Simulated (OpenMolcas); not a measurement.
**CH6B2O (SMILES BB(C)O): a chain of runs**

Aim: the energy (HF/ANO-RCC-MB), then the energy (CASSCF(2,2)/ANO-RCC-VDZP), then an energy scan (CASPT2(2,2)/ANO-RCC-VDZP), then an energy scan (SC-NEVPT2(2,2)/ANO-RCC-VDZP), then an energy scan (MC-PDFT[tPBE](2,2)/ANO-RCC-VDZP) of CH6B2O. 

Program for the calculation: OpenMolcas 26.06.

## 1. Starting point

CH6B2O has 10 atoms, charge 0, and is taken as a singlet. SMILES: `BB(C)O`. The coordinates come from a PBE0-D4/def2-TZVP relaxation. This is one conformer, not always the lowest.

Bond lengths: B1–B2 1.681 Å, B2–C3 1.575 Å, B2–O4 1.367 Å, B1–H5 1.201 Å, B1–H6 1.200 Å, C3–H7 1.093 Å, C3–H8 1.094 Å, C3–H9 1.097 Å, O4–H10 0.959 Å. Some angles: B1–B2–C3 118.7°, B1–B2–O4 125.5°, C3–B2–O4 115.8°, B2–B1–H5 121.9°, B2–B1–H6 122.5°, B2–C3–H7 113.8°, B2–C3–H8 111.5°, B2–C3–H9 108.5°, B2–O4–H10 114.4°, H5–B1–H6 115.4°.

## 2. A single-point energy at HF/ANO-RCC-MB (DKH2) (run 1)

input.xyz reads:

```xyz
10

B     -1.157400     0.826800    -0.622100
B      0.289400     0.045900    -0.271000
C      0.377300    -0.834700     1.032200
O      1.432600     0.117800    -1.017900
H     -2.010400     0.312100    -1.292200
H     -1.440400     1.898900    -0.162200
H     -0.546500    -1.371000     1.265900
H      1.200400    -1.552500     0.975700
H      0.572700    -0.174500     1.886700
H      1.365300     0.679800    -1.792300
```

step1.inp reads:

```
* CH6B2O Hartree-Fock
&GATEWAY
Coord = input.xyz
Basis = ANO-RCC-MB
Group = NoSym
&SEWARD
&SCF
PrOrbitals = 0
&LOCALISATION
Occupied
Freeze
Pipek-Mezey
&LOCALISATION
FileOrb = $Project.LocOrb
Virtual
Pipek-Mezey
```

Launch:

```
$ export MOLCAS_MEM=1860
$ pymolcas step1.inp > step1.log
```

Standard output:

```text
--- Start Module: gateway ---
[...]
--- Stop Module: gateway /rc=_RC_ALL_IS_WELL_ ---
[...]
      Basis functions           26
[...]
       Convergence after  11 Iterations
[...]
::    Total SCF energy                               -165.5206127814
[...]
      Total spin, S                                     0.0000000000
[...]
      Total electronic charge=   30.000000
      Total            charge=   -0.000000
[...]
      Dipole Moment (debye):
      Origin of the operator (angstrom)=    0.3036    0.0226   -0.2290
                   X= -5.7525E-01               Y=  8.1943E-01               Z= -6.9156E-01           Total=  1.2168E+00
      Quadrupole Moment (debye*angstrom):
[...]
--- Start Module: localisation ---
[...]
--- Stop Module: localisation /rc=_RC_ALL_IS_WELL_ ---
--- Start Module: localisation ---
[...]
--- Stop Module: localisation /rc=_RC_ALL_IS_WELL_ ---
[...]
```

It took 3.3 s on 1 thread of Arm Neoverse V1, shared host; peak memory 0.38 GiB.

## 3. The energy at CASSCF(2,2)/ANO-RCC-VDZP (DKH2, RICD fitting) (run 2)

input.xyz is that of step 2.

step2.inp reads:

```
* CH6B2O CASSCF
&GATEWAY
COORD=input.xyz
BASIS=ANO-RCC-MB
GROUP=NoSym
&SEWARD
&RASSCF
FILEORB=$CurrDir/step1.LocOrb
ALTER=2
1 7 15
1 16 18
SPIN=1
NACTEL=2 0 0
INACTIVE=14
RAS2=2
ORBLISTING=Nothing
>>> COPY $Project.RunFile RUNFIL1
>>> COPY $Project.RasOrb INPORB
&GATEWAY
COORD=input.xyz
BASIS=ANO-RCC-VDZP
GROUP=NoSym
RICD
&SEWARD
>>> COPY $Project.RunFile RUNFIL2
&EXPBAS
&RASSCF
FILEORB=$Project.ExpOrb
SPIN=1
NACTEL=2 0 0
INACTIVE=14
RAS2=2
ORBLISTING=Nothing
ORBAPPEAR=Compact
```

Launch:

```
$ export MOLCAS_MEM=1860
$ pymolcas step2.inp > step2.log
```

Standard output:

```text
--- Start Module: gateway ---
[...]
--- Stop Module: gateway /rc=_RC_ALL_IS_WELL_ ---
[...]
      Basis functions           26
[...]
      Number of active orbitals                  2
[...]
      Spin quantum number                      0.0
[...]
      Active orbitals                            2
[...]
      Number of CSFs                             3
[...]
      Number of root(s) required                 1
[...]
      Convergence after 11 iterations
[...]
      printout of CI-coefficients larger than  0.05 for root  1
      energy=    -165.539102
      conf/sym  11     Coeff  Weight
             1  20   0.99473 0.98948
             3  02  -0.10255 0.01052
      Natural orbitals and occupation numbers for root  1
      sym 1:   1.978966   0.021034
      ************************************************************************************************************************
      *                                                    Final results                                                     *
[...]
::    RASSCF root number  1 Total energy:   -165.53910250
[...]
      Basis functions           86
[...]
--- Start Module: expbas ---
[...]
--- Stop Module: expbas /rc=_RC_ALL_IS_WELL_ ---
--- Start Module: rasscf ---
[...]
      Convergence after 16 iterations
[...]
      Natural orbitals and occupation numbers for root  1
      sym 1:   1.980700   0.019300
      ************************************************************************************************************************
      *                                                    Final results                                                     *
[...]
::    RASSCF root number  1 Total energy:   -165.77260636
[...]
      Total electronic charge=   30.000000
      Total            charge=   -0.000000
[...]
      Dipole Moment (debye):
      Origin of the operator (angstrom)=    0.3036    0.0226   -0.2290
                   X= -5.6768E-01               Y=  7.0022E-01               Z= -6.0577E-01           Total=  1.0861E+00
      Quadrupole Moment (debye*angstrom):
[...]
--- Stop Module: rasscf /rc=_RC_ALL_IS_WELL_ ---
[...]
```

Run time: 9.6 s. Hardware: 1 thread of Arm Neoverse V1, shared host; peak memory 0.38 GiB.

## 4. An energy scan at CASPT2(2,2)/ANO-RCC-VDZP (DKH2, RICD fitting, ipea shift 0.25 Eh, pt2 variant SS) (run 3)

step3.inp reads:

```
>>> COPY $CurrDir/step2.RasOrb $Project.RasOrb
>>> ForEach K in (1, 2, 3, 4, 5, 6, 7, 8, 9)
&GATEWAY
Coord
$CurrDir/point$K.xyz
Basis
ANO-RCC-VDZP
Group
NoSym
RICD
&SEWARD
&RASSCF
FileOrb
$Project.RasOrb
Spin
1
Nactel
2 0 0
Inactive
14
Ras2
2
OrbListing
Nothing
OrbAppear
Compact
&CASPT2
Imaginary
0.2
Frozen
4
>>> EndDo
```

Launch:

```
$ export MOLCAS_MEM=1860
$ pymolcas step3.inp > step3.log
```

Standard output:

```text
[...]
      Basis functions           86
[...]
      Number of active orbitals                  2
[...]
      Spin quantum number                      0.0
[...]
      Active orbitals                            2
[...]
      Number of CSFs                             3
[...]
      Number of root(s) required                 1
[...]
      Convergence after 13 iterations
[...]
      Natural orbitals and occupation numbers for root  1
      sym 1:   1.987182   0.012818
      ************************************************************************************************************************
      *                                                    Final results                                                     *
[...]
::    RASSCF root number  1 Total energy:   -165.76055500
[...]
::    CASPT2 Root  1     Total energy:   -166.24622397
[...]
      Convergence after 12 iterations
[...]
      Natural orbitals and occupation numbers for root  1
      sym 1:   1.980715   0.019285
      ************************************************************************************************************************
      *                                                    Final results                                                     *
[...]
      Convergence after 14 iterations
[...]
      Natural orbitals and occupation numbers for root  1
      sym 1:   1.784088   0.215912
      ************************************************************************************************************************
      *                                                    Final results                                                     *
[...]
      Convergence after 15 iterations
[...]
      Natural orbitals and occupation numbers for root  1
      sym 1:   1.589202   0.410798
      ************************************************************************************************************************
      *                                                    Final results                                                     *
[...]
      Convergence after 13 iterations
[...]
      Natural orbitals and occupation numbers for root  1
      sym 1:   1.343144   0.656856
      ************************************************************************************************************************
      *                                                    Final results                                                     *
[...]
::    RASSCF root number  1 Total energy:   -165.62685089
[...]
::    CASPT2 Root  1     Total energy:   -166.09858445
[...]
      Convergence after 11 iterations
[...]
::    RASSCF root number  1 Total energy:   -165.62278231
[...]
::    CASPT2 Root  1     Total energy:   -166.09247438
[...]
```

It took 61 s on 1 thread of Arm Neoverse V1, shared host; peak memory 0.086 GiB.

The scan, from its lowest point:

```csv
H10–O4 (Å),energy (kJ/mol)
0.863,34.8
0.959,0.0
1.055,15.5
1.199,80.7
1.391,186.3
1.631,297.4
1.918,378.1
2.302,422.5
2.878,438.5
```

## 5. An energy scan at SC-NEVPT2(2,2)/ANO-RCC-VDZP (DKH2, RICD fitting, pt2 variant SC-NEVPT2) (run 4)

step4.inp reads:

```
>>> COPY $CurrDir/step2.RasOrb $Project.RasOrb
>>> ForEach K in (1, 2, 3, 4, 5, 6, 7, 8, 9)

&GATEWAY
  Coord=$CurrDir/point$K.xyz
  Basis=ANO-RCC-VDZP
  Group=NoSym
  RICD

&SEWARD

&RASSCF
  FileOrb=$Project.RasOrb
  Spin=1
  Nactel=2 0 0
  Inactive=14
  Ras2=2
  OrbListing=Nothing
  OrbAppear=Compact

&CASPT2
  SC-NEVPT2
  Frozen=4
>>> EndDo
```

Launch:

```
$ export MOLCAS_MEM=1860
$ pymolcas step4.inp > step4.log
```

Standard output:

```text
[...]
      Basis functions           86
[...]
      Number of active orbitals                  2
[...]
      Spin quantum number                      0.0
[...]
      Active orbitals                            2
[...]
      Number of CSFs                             3
[...]
      Number of root(s) required                 1
[...]
      Convergence after 13 iterations
[...]
      printout of CI-coefficients larger than  0.05 for root  1
      energy=    -165.760555
      conf/sym  11     Coeff  Weight
             1  20   0.99679 0.99359
             3  02  -0.08006 0.00641
      Natural orbitals and occupation numbers for root  1
      sym 1:   1.987182   0.012818
      ************************************************************************************************************************
      *                                                    Final results                                                     *
[...]
::    RASSCF root number  1 Total energy:   -165.76055500
[...]
      E2 (Variational):          -0.4847066747
[...]
::    SC-NEVPT2 Root  1     Total energy:   -166.24518519
[...]
      Convergence after 12 iterations
[...]
      Natural orbitals and occupation numbers for root  1
      sym 1:   1.980715   0.019285
      ************************************************************************************************************************
      *                                                    Final results                                                     *
[...]
      Convergence after 14 iterations
[...]
      Natural orbitals and occupation numbers for root  1
      sym 1:   1.784088   0.215912
      ************************************************************************************************************************
      *                                                    Final results                                                     *
[...]
      Convergence after 15 iterations
[...]
      Natural orbitals and occupation numbers for root  1
      sym 1:   1.589202   0.410798
      ************************************************************************************************************************
      *                                                    Final results                                                     *
[...]
      Convergence after 13 iterations
[...]
::    RASSCF root number  1 Total energy:   -165.62685089
[...]
::    SC-NEVPT2 Root  1     Total energy:   -166.09353976
[...]
      Convergence after 11 iterations
[...]
::    RASSCF root number  1 Total energy:   -165.62278231
[...]
      E2 (Variational):          -0.4647235485
[...]
      Reference weight:           0.86125
[...]
::    SC-NEVPT2 Root  1     Total energy:   -166.08750586
[...]
```

It took 58 s on 1 thread of Arm Neoverse V1, shared host; peak memory 0.086 GiB.

The scan, from its lowest point:

```csv
H10–O4 (Å),energy (kJ/mol)
0.863,37.7
0.959,0.0
1.055,13.1
1.199,76.6
1.391,184.5
1.631,302.6
1.918,389.5
2.302,435.9
2.878,451.7
```

## 6. An energy scan at MC-PDFT[tPBE](2,2)/ANO-RCC-VDZP (DKH2, RICD fitting) (run 5)

step5.input reads:

```
>>> EXPORT MOLCAS_PRINT=2
>>> COPY $CurrDir/step2.RasOrb $Project.RasOrb
>>> ForEach K in (1, 2, 3, 4, 5, 6, 7, 8, 9)
&GATEWAY
Coord = $CurrDir/point$K.xyz
Basis = ANO-RCC-VDZP
Group = NoSym
RICD
&SEWARD
&RASSCF
FileOrb = $Project.RasOrb
Spin = 1
Nactel = 2 0 0
Inactive = 14
Ras2 = 2
OrbListing = Nothing
OrbAppear = Compact
&MCPDFT
KSDFT = T:PBE
>>> EndDo
```

Launch:

```
$ export MOLCAS_MEM=1860
$ pymolcas step5.input > step5.log
```

Standard output:

```text
--- Start Module: gateway ---
[...]
      Basis functions           86
[...]
      Number of active orbitals                  2
[...]
      Spin quantum number                      0.0
[...]
      Active orbitals                            2
[...]
      Number of CSFs                             3
[...]
      Number of root(s) required                 1
[...]
      Convergence after 13 iterations
[...]
      printout of CI-coefficients larger than  0.05 for root  1
      energy=    -165.760555
      conf/sym  11     Coeff  Weight
             1  20   0.99679 0.99359
             3  02  -0.08006 0.00641
      Natural orbitals and occupation numbers for root  1
      sym 1:   1.987182   0.012818
      ************************************************************************************************************************
      *                                                    Final results                                                     *
[...]
::    RASSCF root number  1 Total energy:   -165.76055500
[...]
::    MCPDFT root number  1 Total energy:   -166.51760004
[...]
      Convergence after 12 iterations
[...]
      Natural orbitals and occupation numbers for root  1
      sym 1:   1.980715   0.019285
      ************************************************************************************************************************
      *                                                    Final results                                                     *
[...]
      Convergence after 14 iterations
[...]
      Natural orbitals and occupation numbers for root  1
      sym 1:   1.784088   0.215912
      ************************************************************************************************************************
      *                                                    Final results                                                     *
[...]
      Convergence after 15 iterations
[...]
      Natural orbitals and occupation numbers for root  1
      sym 1:   1.589202   0.410798
      ************************************************************************************************************************
      *                                                    Final results                                                     *
[...]
      Convergence after 13 iterations
[...]
::    RASSCF root number  1 Total energy:   -165.62685089
[...]
::    MCPDFT root number  1 Total energy:   -166.35923917
[...]
      Convergence after 11 iterations
[...]
::    RASSCF root number  1 Total energy:   -165.62278231
[...]
      Total electronic charge=   30.000000
      Total            charge=   -0.000000
[...]
::    MCPDFT root number  1 Total energy:   -166.35286382
[...]
```

It took 68 s on 1 thread of Arm Neoverse V1, shared host; peak memory 0.086 GiB.

The scan, from its lowest point:

| H10–O4 (Å) | energy (kJ/mol) |
| --- | --- |
| 0.863 | 35.1 |
| 0.959 | 0.0 |
| 1.055 | 15.1 |
| 1.199 | 79.9 |
| 1.391 | 187.3 |
| 1.631 | 306.0 |
| 1.918 | 398.6 |
| 2.302 | 450.8 |
| 2.878 | 467.6 |

## 7. Outcome

| quantity | value |
| --- | --- |
| run 1, HF/ANO-RCC-MB: total energy | -165.52061 Eh |
| run 1, HF/ANO-RCC-MB: dipole moment | 1.22 D |
| run 1, HF/ANO-RCC-MB: HOMO energy | -12.34 eV |
| run 1, HF/ANO-RCC-MB: LUMO energy | 1.57 eV |
| run 1, HF/ANO-RCC-MB: HOMO–LUMO gap | 13.91 eV |
| run 2, CASSCF(2,2)/ANO-RCC-VDZP: total energy | -165.77261 Eh |
| run 2, CASSCF(2,2)/ANO-RCC-VDZP: dipole moment (CASSCF density) | 1.09 D |
| run 3, CASPT2(2,2)/ANO-RCC-VDZP: lowest energy of the scan | -166.25949 Eh |
| run 4, SC-NEVPT2(2,2)/ANO-RCC-VDZP: lowest energy of the scan | -166.25955 Eh |
| run 5, MC-PDFT[tPBE](2,2)/ANO-RCC-VDZP: lowest energy of the scan | -166.53095 Eh |
